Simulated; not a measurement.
**ClFGeH2Se: rigid scan of one bond angle from a Python script**

A script is to give a rigid scan of one bond angle; the system is ClFGeH2Se. SMILES: [F][GeH]([Cl])[SeH].

Program: an electronic-structure code through its Python package. Level of theory: r2SCAN+D4/def2-SVP. These are calculated values, not measurements.

## 1. Starting point

Bond lengths: F1–Ge2 1.790 Å, Ge2–Cl3 2.165 Å, Ge2–Se4 2.434 Å, Ge2–H5 1.558 Å, Se4–H6 1.556 Å. Angles: F1–Ge2–Cl3 109.8°, F1–Ge2–Se4 107.7°, F1–Ge2–H5 110.7°, Cl3–Ge2–Se4 110.1°, Cl3–Ge2–H5 109.3°, Se4–Ge2–H5 109.2°, Ge2–Se4–H6 87.8°.

No structure file is read: the coordinates are typed or built in the script.

## 2. Script

Input file bend_clfgeh2se.py:

```python
# -*- coding: utf-8 -*-
"""Bending curve of ClFGeH2Se."""

import dft as az
from ase import Atoms

BASIS_SET = "def2-SVP"
XC = "r2scan"
VDW = "d4"
FMAX = 0.02


def main():
    atoms = Atoms(["F", "Ge", "Cl", "Se", "H", "H"], positions=[
        (-0.6716, -2.1366, -0.095),
        (-0.4455, -0.3614, -0.0597),
        (-1.1641, 0.4334, 1.8216),
        (1.9355, 0.0852, -0.3004),
        (-1.2149, 0.3152, -1.2333),
        (1.6028, 1.6002, -0.1794),
    ])

    # start the scan from a relaxed geometry
    first = (
        az.Crystal.molecule_from_ase(atoms).calculation()
        .basis(gaussian=BASIS_SET)  # the orbital basis, by name
        .functional(XC, dispersion=VDW)
        .relax(force_tolerance=FMAX, max_steps=80)  # relax until the tolerances are met
    )
    atoms.positions = first.run(threads=1, backend="cpu").report["positions_ang"]

    rows = []
    for angle in [90, 100, 110, 120, 135, 150, 165, 179]:
        bent = atoms.copy()
        bent.set_angle(1, 3, 5, angle, indices=[5])
        base = (
            az.Crystal.molecule_from_ase(bent).calculation()
            .basis(gaussian=BASIS_SET)
            .functional(XC, dispersion=VDW)
        )
        rows.append((angle, base.run(threads=1, backend="cpu").report["free_energy_ev"]))
    floor = min(e for _, e in rows)
    for angle, e in rows:
        print(f"angle Ge1-Se3-H5 = {angle:3d} deg   {1000 * (e - floor):9.1f} meV")


if __name__ == "__main__":
    main()
```

## 3. The calls as engine input

The package turns the script's settings into the engine's input (first run):

```yaml
crystal:
  periodic: [false, false, false]
  atoms:
    - { symbol: F, position_ang: [-0.6716, -2.1366, -0.095] }
    - { symbol: Ge, position_ang: [-0.4455, -0.3614, -0.0597] }
    - { symbol: Cl, position_ang: [-1.1641, 0.4334, 1.8216] }
    - { symbol: Se, position_ang: [1.9355, 0.0852, -0.3004] }
    - { symbol: H, position_ang: [-1.2149, 0.3152, -1.2333] }
    - { symbol: H, position_ang: [1.6028, 1.6002, -0.1794] }
basis:
  gaussian:
    orbitals: def2-SVP
hamiltonian:
  xc: r2scan
  dispersion: d4
relax:
  f_tol: 0.02
  max_steps: 80
```

## 4. Launch

Run with:

```bash
$ python bend_clfgeh2se.py
```

Output:

```text
angle Ge1-Se3-H5 =  90 deg         0.0 meV
angle Ge1-Se3-H5 = 100 deg        43.6 meV
angle Ge1-Se3-H5 = 110 deg       183.1 meV
angle Ge1-Se3-H5 = 120 deg       408.7 meV
angle Ge1-Se3-H5 = 135 deg       879.4 meV
angle Ge1-Se3-H5 = 150 deg      1445.5 meV
angle Ge1-Se3-H5 = 165 deg      1977.2 meV
angle Ge1-Se3-H5 = 179 deg      2241.6 meV
```

Run time: 1.9 min. Hardware: 1 thread of Arm Neoverse V1, shared host; peak memory 0.25 GiB.

A comment line of the script is reworded here; the code is as run.

## 5. The relaxation of run 0, step by step

Relaxation path:

```
step  E - E(step 1) (eV)  largest force component (eV/Å)
   1              0.0000                          1.5601
   2             -0.1770                          0.8638
   3             -0.2114                          0.3452
   4             -0.2172                          0.1253
   5             -0.2180                          0.0233
   6             -0.2181                          0.0136
```

Step 1 is the start.

Before: Bond lengths: F1–Ge2 1.790 Å, Ge2–Cl3 2.165 Å, Ge2–Se4 2.434 Å, Ge2–H5 1.558 Å, Se4–H6 1.556 Å. Angles: F1–Ge2–Cl3 109.8°, F1–Ge2–Se4 107.7°, F1–Ge2–H5 110.7°, Cl3–Ge2–Se4 110.1°, Cl3–Ge2–H5 109.3°, Se4–Ge2–H5 109.2°, Ge2–Se4–H6 87.8°.

After: Bond lengths: F1–Ge2 1.733 Å, Ge2–Cl3 2.152 Å, Ge2–Se4 2.331 Å, Ge2–H5 1.529 Å, Se4–H6 1.473 Å. Angles: F1–Ge2–Cl3 107.0°, F1–Ge2–Se4 104.3°, F1–Ge2–H5 107.8°, Cl3–Ge2–Se4 112.0°, Cl3–Ge2–H5 108.0°, Se4–Ge2–H5 117.2°, Ge2–Se4–H6 90.7°.

Run 0 is this relaxation; the runs after it count from 1.

## 6. Run by run

From the records of these 8 runs:

```csv
run,energy from run 1 (eV),SCF cycles,CPU time (s)
1,0.0000,16,7.2
2,0.0436,17,7.9
3,0.1831,17,7.9
4,0.4087,16,7.3
5,0.8794,16,6.6
6,1.4455,16,7.3
7,1.9772,17,7.3
8,2.2416,17,6.5
```

## 7. Summary of results

```
                     quantity                    value
                runs compared                        8
angle Ge1-Se3-H5 (as printed)  179 deg      2241.6 meV
```

All 8 runs converged, in 16 to 17 cycles. Run 0: After 5 moves the largest shift is 0.147 Å, of atom 1 (F). The scan is rigid, and the energies are electronic, in a modest basis. The zero is the lowest point of the grid, which needn't be the minimum.
